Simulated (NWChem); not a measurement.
# bromotrifluoromethane (CBrF3); SMILES FC(F)(F)Br

```xyz
5

F      0.8757     0.8757    -1.2656
C      0.0000     0.0000    -0.8151
F      0.3205    -1.1962    -1.2656
F     -1.1962     0.3205    -1.2656
Br     0.0000     0.0000     1.1160
```
Atoms are numbered in this order, from 1.

All runs: NWChem. Pople sets run with spherical d functions. The geometry was optimised at PBE0/def2-SVP. B3LYP is NWChem's, with the RPA form of VWN correlation.

**Question.** Taking B3LYP/aug-cc-pVTZ as the yardstick, which of these has the fewest basis functions while keeping “highest occupied level (eV)” within 0.05 eV of it: B3LYP/def2-TZVP; B3LYP/6-31G*; B3LYP/3-21G; B3LYP/def2-SVPD; B3LYP/def2-SVP; B3LYP/STO-3G?

**Answer.** B3LYP/def2-SVPD.
```tsv
level	basis functions	highest occupied level (eV)
B3LYP/STO-3G	38	-5.25
B3LYP/3-21G	58	-8.41
B3LYP/6-31G*	88	-8.65
B3LYP/def2-SVP	88	-8.69
B3LYP/def2-SVPD	130	-8.97
B3LYP/def2-TZVP	172	-8.90
B3LYP/aug-cc-pVTZ	243	-8.93
```

The yardstick is one finite set, not the basis-set limit.
